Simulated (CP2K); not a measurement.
# GaBr (SMILES [Ga][Br]): revPBE-D3(BJ)/TZV2P-MOLOPT-PBE-GTH (core potential)

What is the energy change on altering one bond length of GaBr at revPBE-D3(BJ)/TZV2P-MOLOPT-PBE-GTH (core potential)? 

The results are computed with CP2K 2026.2.

2 further runs of the same task are left out: 2 set aside as unsound or not needed.

## Step 1: The system as given

GaBr: 2 atoms, total charge 0, spin state singlet. SMILES: `[Ga][Br]`. Geometry: relaxed at PBE0-D4/def2-TZVP.

Bond lengths: Ga1–Br2 2.374 Å.

## Step 2: A single-point energy at revPBE-D3(BJ)/TZV2P-MOLOPT-PBE-GTH (core potential)

The input, job.inp:

```
&GLOBAL
 PROJECT job
 RUN_TYPE ENERGY
 PRINT_LEVEL MEDIUM
&END GLOBAL
&FORCE_EVAL
 METHOD Quickstep
 &DFT
  BASIS_SET_FILE_NAME BASIS_MOLOPT_UZH
  POTENTIAL_FILE_NAME POTENTIAL_UZH
  &QS
   METHOD GPW
   EPS_DEFAULT 1.0E-10
  &END QS
  # plane-wave cutoff in Ry
  &MGRID
   CUTOFF 400
   REL_CUTOFF 50
   NGRIDS 4
  &END MGRID
  # no periodic images
  &POISSON
   PERIODIC NONE
   POISSON_SOLVER MULTIPOLE
  &END POISSON
  &SCF
   SCF_GUESS ATOMIC
   EPS_SCF 1.0E-06
   MAX_SCF 40
   &OT
    MINIMIZER DIIS
    PRECONDITIONER FULL_ALL
   &END OT
   &OUTER_SCF
    EPS_SCF 1.0E-06
    MAX_SCF 10
   &END OUTER_SCF
  &END SCF
  # functional
  &XC
   &XC_FUNCTIONAL
    &PBE
     PARAMETRIZATION REVPBE
    &END PBE
   &END XC_FUNCTIONAL
   &VDW_POTENTIAL
    POTENTIAL_TYPE PAIR_POTENTIAL
    &PAIR_POTENTIAL
     TYPE DFTD3(BJ)
     PARAMETER_FILE_NAME dftd3.dat
     REFERENCE_FUNCTIONAL revPBE
     R_CUTOFF 15
    &END PAIR_POTENTIAL
   &END VDW_POTENTIAL
  &END XC
  # extra output
  &PRINT
   &MOMENTS
    PERIODIC F
    REFERENCE COM
    MAX_MOMENT 1
   &END MOMENTS
   &MO_CUBES
    NLUMO 5
    NHOMO -1
    WRITE_CUBE F
   &END MO_CUBES
   &HIRSHFELD OFF
   &END HIRSHFELD
  &END PRINT
 &END DFT
 # atoms, cell and kinds
 &SUBSYS
  &CELL
   ABC 7 7 9.4
   PERIODIC NONE
  &END CELL
  &COORD
   Ga     0.000000     0.000000     0.013830
   Br     0.000000     0.000000     2.388120
  &END COORD
  &TOPOLOGY
   &CENTER_COORDINATES
   &END CENTER_COORDINATES
  &END TOPOLOGY
  &KIND Ga
   BASIS_SET TZV2P-MOLOPT-PBE-GTH-q13
   POTENTIAL GTH-PBE-q13
  &END KIND
  &KIND Br
   BASIS_SET TZV2P-MOLOPT-PBE-GTH-q7
   POTENTIAL GTH-PBE-q7
  &END KIND
 &END SUBSYS
&END FORCE_EVAL
```

The run is started by

```console
$ OMP_NUM_THREADS=1 cp2k.psmp -i job.inp > job.out 2>&1
```

What it wrote (excerpt; [...] marks lines left out):

```text
CP2K| version string:                                       CP2K version 2026.2
[...]
 GLOBAL| Method name                                                        CP2K
[...]
 GLOBAL| Run type                                                         ENERGY
[...]
 DFT| Spin restricted Kohn-Sham (RKS) calculation                            RKS
 DFT| Multiplicity                                                             1
[...]
 DFT| Charge                                                                   0
[...]
 FUNCTIONAL| PBE:
[...]
 QS| Method:                                                                 GPW
[...]
 QS| Density cutoff [a.u.]:                                                200.0
[...]
 QS| Relative density cutoff [a.u.]:                                        25.0
[...]
                             - Atoms:                                          2
[...]
                             - Spherical basis functions:                     70
[...]
 Number of electrons:                                                         20
[...]
     1 OT DIIS     0.15E+00    0.5     0.20416331       -86.7503586103 -8.68E+01
[...]
    24 OT DIIS     0.15E+00    0.5     0.00000097       -88.0893347834 -2.79E-10
  *** SCF run converged in    24 steps ***
[...]
  Overlap energy of the core charge distribution:               0.00000000302740
  Self energy of the core charge distribution:               -124.91486999307499
  Core Hamiltonian energy:                                     35.35787550523678
  Hartree energy:                                              14.25530825740742
  Exchange-correlation energy:                                -12.78474734098295
  Dispersion energy:                                           -0.00290121497201
  Total energy:                                               -88.08933478335834
[...]
                     Mulliken Population Analysis
 #  Atom  Element  Kind  Atomic population                           Net charge
       1     Ga       1         12.639220                              0.360780
       2     Br       2          7.360780                             -0.360780
 # Total charge                             20.000000                  0.000000
[...]
  Dipole moment [Debye]
    X= -0.2217394E-04 Y=  0.1175068E-04 Z= -0.2421546E+01  Total=      2.4215457
[...]
 HOMO - LUMO gap [eV] :    3.910308
 ENERGY| Total FORCE_EVAL ( QS ) energy [hartree]            -88.089334783358339
[...]
```

Run time: 15 s. Hardware: 1 thread of Arm Neoverse V2, shared host; peak memory 0.48 GiB.

## Step 3: The distorted shape at the same level

The input, gas.inp:

```
&GLOBAL
  PROJECT gas
  RUN_TYPE ENERGY
  PRINT_LEVEL MEDIUM
&END GLOBAL

&FORCE_EVAL
  METHOD QUICKSTEP
  &DFT
    BASIS_SET_FILE_NAME BASIS_MOLOPT_UZH
    POTENTIAL_FILE_NAME POTENTIAL_UZH
    &QS
      METHOD GPW
      EPS_DEFAULT 1.0E-10
    &END QS
    ! real-space grids
    &MGRID
      CUTOFF 400
      REL_CUTOFF 50
      NGRIDS 4
    &END MGRID
    ! isolated system
    &POISSON
      PERIODIC NONE
      POISSON_SOLVER MULTIPOLE
    &END POISSON
    ! self-consistent field
    &SCF
      SCF_GUESS ATOMIC
      EPS_SCF 1.0E-06
      MAX_SCF 50
      &OT
        MINIMIZER CG
        PRECONDITIONER FULL_ALL
      &END OT
      &OUTER_SCF
        EPS_SCF 1.0E-06
        MAX_SCF 8
      &END OUTER_SCF
    &END SCF
    ! exchange and correlation
    &XC
      &XC_FUNCTIONAL
        &PBE
          PARAMETRIZATION REVPBE
        &END PBE
      &END XC_FUNCTIONAL
      &VDW_POTENTIAL
        POTENTIAL_TYPE PAIR_POTENTIAL
        &PAIR_POTENTIAL
          TYPE DFTD3(BJ)
          PARAMETER_FILE_NAME dftd3.dat
          REFERENCE_FUNCTIONAL revPBE
          R_CUTOFF 15
        &END PAIR_POTENTIAL
      &END VDW_POTENTIAL
    &END XC
    ! extra output
    &PRINT
      &MOMENTS
        PERIODIC F
        REFERENCE COM
        MAX_MOMENT 1
      &END MOMENTS
      &MO_CUBES
        NLUMO 3
        NHOMO -1
        WRITE_CUBE F
      &END MO_CUBES
      &HIRSHFELD OFF
      &END HIRSHFELD
    &END PRINT
  &END DFT
  &SUBSYS
    ! vacuum box
    &CELL
      ABC 7 7 9.7
      PERIODIC NONE
    &END CELL
    &COORD
      Ga     3.500000     3.500000     3.484800
      Br     3.500000     3.500000     6.215200
    &END COORD
    &KIND Ga
      BASIS_SET TZV2P-MOLOPT-PBE-GTH-q13
      POTENTIAL GTH-PBE-q13
    &END KIND
    &KIND Br
      BASIS_SET TZV2P-MOLOPT-PBE-GTH-q7
      POTENTIAL GTH-PBE-q7
    &END KIND
  &END SUBSYS
&END FORCE_EVAL
```

The run is started by

```console
$ OMP_NUM_THREADS=1 cp2k.psmp -i gas.inp > gas.out 2>&1
```

What it wrote (excerpt; [...] marks lines left out):

```text
CP2K| version string:                                       CP2K version 2026.2
[...]
 GLOBAL| Method name                                                        CP2K
[...]
 GLOBAL| Run type                                                         ENERGY
[...]
 DFT| Spin restricted Kohn-Sham (RKS) calculation                            RKS
 DFT| Multiplicity                                                             1
[...]
 DFT| Charge                                                                   0
[...]
 FUNCTIONAL| PBE:
[...]
 QS| Method:                                                                 GPW
[...]
 QS| Density cutoff [a.u.]:                                                200.0
[...]
 QS| Relative density cutoff [a.u.]:                                        25.0
[...]
                             - Atoms:                                          2
[...]
                             - Spherical basis functions:                     70
[...]
 Number of electrons:                                                         20
[...]
     1 OT CG       0.15E+00    0.5     0.27883155       -86.3018745555 -8.63E+01
[...]
    25 OT CG       0.14E+00    0.5     0.00000066       -88.0784284648 -5.25E-11
  *** SCF run converged in    25 steps ***
[...]
  Overlap energy of the core charge distribution:               0.00000000000308
  Self energy of the core charge distribution:               -124.91486999307499
  Core Hamiltonian energy:                                     35.26447948814558
  Hartree energy:                                              14.32307903150685
  Exchange-correlation energy:                                -12.74825412700068
  Dispersion energy:                                           -0.00286286437111
  Total energy:                                               -88.07842846479127
[...]
                     Mulliken Population Analysis
 #  Atom  Element  Kind  Atomic population                           Net charge
       1     Ga       1         12.570774                              0.429226
       2     Br       2          7.429226                             -0.429226
 # Total charge                             20.000000                  0.000000
[...]
  Dipole moment [Debye]
    X=  0.5767909E-05 Y= -0.6979594E-05 Z= -0.4662859E+01  Total=      4.6628592
[...]
 HOMO - LUMO gap [eV] :    3.146940
 ENERGY| Total FORCE_EVAL ( QS ) energy [hartree]            -88.078428464791273
[...]
```

Wall time 23 s (1 thread of Arm Neoverse V2, shared host); peak memory 0.48 GiB.

## Step 4: Outcome

Level: revPBE-D3(BJ)/TZV2P-MOLOPT-PBE-GTH (core potential).

| quantity | value |
| --- | --- |
| first shape: total energy | -88.08933 Eh |
| first shape: dipole moment | 2.42 D |
| first shape: HOMO energy | -6.19 eV |
| first shape: LUMO energy | -2.28 eV |
| first shape: HOMO–LUMO gap | 3.91 eV |
| first shape: dispersion energy | -7.62 kJ/mol |
| distorted shape: total energy | -88.07843 Eh |
| distorted shape: dipole moment | 4.66 D |
| distorted shape: HOMO energy | -5.93 eV |
| distorted shape: LUMO energy | -2.78 eV |
| distorted shape: HOMO–LUMO gap | 3.15 eV |
| distorted shape: dispersion energy | -7.52 kJ/mol |
| energy change with the Ga1–Br2 bond stretched from 2.374 to 2.730 Å | 0.297 eV |

**Reading.** With the Ga1–Br2 bond stretched from 2.374 to 2.730 Å the energy rises by 0.30 eV (28.6 kJ/mol). The first shape isn't relaxed at this level, so the change isn't measured from a minimum.
